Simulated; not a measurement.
**B3WC2: one candidate of a structure search**

The task: take a trial cell of B3WC2 to zero force and stress.

Program: an electronic-structure code. Level of theory: DFT PBE, scalar-relativistic, plane waves, PAW. These are calculated values, not measurements.

### Step 1. Starting point

It takes space group P6/mmm (No. 191, hexagonal). Conventional cell: a = 5.004 Å, b = 5.004 Å, c = 2.780 Å, α = 90.00°, β = 90.00°, γ = 120.00°. Around B (site symmetry mmm) lie 4 C at 2.00 Å and 6 B at 2.50 to 2.78 Å and 4 W at 2.86 Å. W (site symmetry 6/mmm) is surrounded by 2 W at 2.78 Å and 12 B at 2.86 Å and 6 C at 2.89 Å. C (site symmetry -6m2) has 6 B at 2.00 Å and 5 C at 2.78 to 2.89 Å and 3 W at 2.89 Å as nearest neighbours.

Structure file:

```
B W C
1.0
     5.00445    0.00000    0.00000
    -2.50223    4.33398    0.00000
     0.00000    0.00000    2.77965
B W C
3 1 2
Direct
  0.50000 0.00000 0.50000
  0.50000 0.50000 0.50000
  0.00000 0.50000 0.50000
  0.00000 0.00000 0.00000
  0.33333 0.66667 0.00000
  0.66667 0.33333 0.00000
```

A structure generator made this guess: species swapped into a database cell of CeB2Ir3 (P6/mmm, No. 191), with W on the Ce sites, C on the B sites and B on the Ir sites. Its size is a rough estimate.

### Step 2. A first look at the guess

The input, input.yaml:

```yaml
crystal:
  lattice:
    - [5.00445278, 0.0, 0.0]
    - [-2.50222639, 4.33398324, 0.0]
    - [0.0, 0.0, 2.77964711]
  atoms:
    - { symbol: B, position: [0.5, 0.0, 0.5] }
    - { symbol: B, position: [0.5, 0.5, 0.5] }
    - { symbol: B, position: [0.0, 0.5, 0.5] }
    - { symbol: W, position: [0.0, 0.0, 0.0] }
    - { symbol: C, position: [0.33333333, 0.66666667, 0.0] }
    - { symbol: C, position: [0.66666667, 0.33333333, 0.0] }
basis:
  ecutwfc: 420
kpoints:
  mp_grid: { grid: [6, 6, 6] }
hamiltonian:
  xc: pbe
scf:
  occupations: { method: gaussian, width: 0.1 }
  lower_state_search: "off"
output:
  forces: true
  stress: true
  eigenvalues: true
```

Run with:

```sh
dft run input.yaml --threads 1 --pin off --max-ram 2048MiB --backend cpu --events-out ev --progress --plain --runs-dir out
```

Log, cut to the lines that bear on the results:

```text
Warning: RAYON_NUM_THREADS=1 ignored (pool sized by the plan → 1); use --threads N
[...]
Pseudopotentials: kind: paw
Pseudopotential: B, paw, valence charge 3, recommended cutoff 420 eV (normal), B.paw
Pseudopotential: W, paw, valence charge 14, recommended cutoff 420 eV (normal), W.paw
Pseudopotential: C, paw, valence charge 4, recommended cutoff 420 eV (normal), C.paw
Functional definition: PBE
[...]
Crystal: 6 atoms, lattice volume = 60.288 Å³
Basis set: ecut = 420 eV, 1203 PW (Γ), exchange–correlation on 72×72×40 points (8 copies of the dense FFT grid, shifted against one another)
Bands: 22, of which v1, the nominal top of the filled ones, is band 16 counted from 1 (15 counted from 0)
Symmetry: 24 space group operations
[...]
Free energy (F): -11341.735175 eV
[...]
E sigma→0 (E₀):  -11341.721654 eV
Entropy (-TS):   -0.027043 eV (-4.507 meV/atom)
Fermi energy:    12.056849 eV
[...]
--- Forces (eV/Å), atoms counted from 1 ---
  atom   1  B      0.00000000     0.00000000     0.00000000
  atom   2  B      0.00000000     0.00000000     0.00000000
  atom   3  B     -0.00000000    -0.00000000     0.00000000
  atom   4  W      0.00000000     0.00000000     0.00000000
  atom   5  C     -0.00000000    -0.00000000    -0.00000000
  atom   6  C      0.00000000     0.00000000     0.00000000
[...]
--- Stress (GPa, compression-positive) ---
      -45.954506       0.000000       0.000000
        0.000000     -45.954506      -0.000000
        0.000000      -0.000000     -40.616958
  P = ⅓ Tr σ = -44.1753 GPa (-441.753 kbar)
--- Band table (eV; the first three rows and the last of 28) ---
[... band rows left out ...]
[...]
```

It took 2.2 s on 1 thread of Arm Neoverse V1, shared host; peak memory 0.33 GiB.

The probe gives pressure -44.2 GPa, largest force 0.00 eV/Å, gap on this mesh none (metal). A guess like this is first relaxed loosely on the coarse mesh.

(Continued in part 2 of 3.)
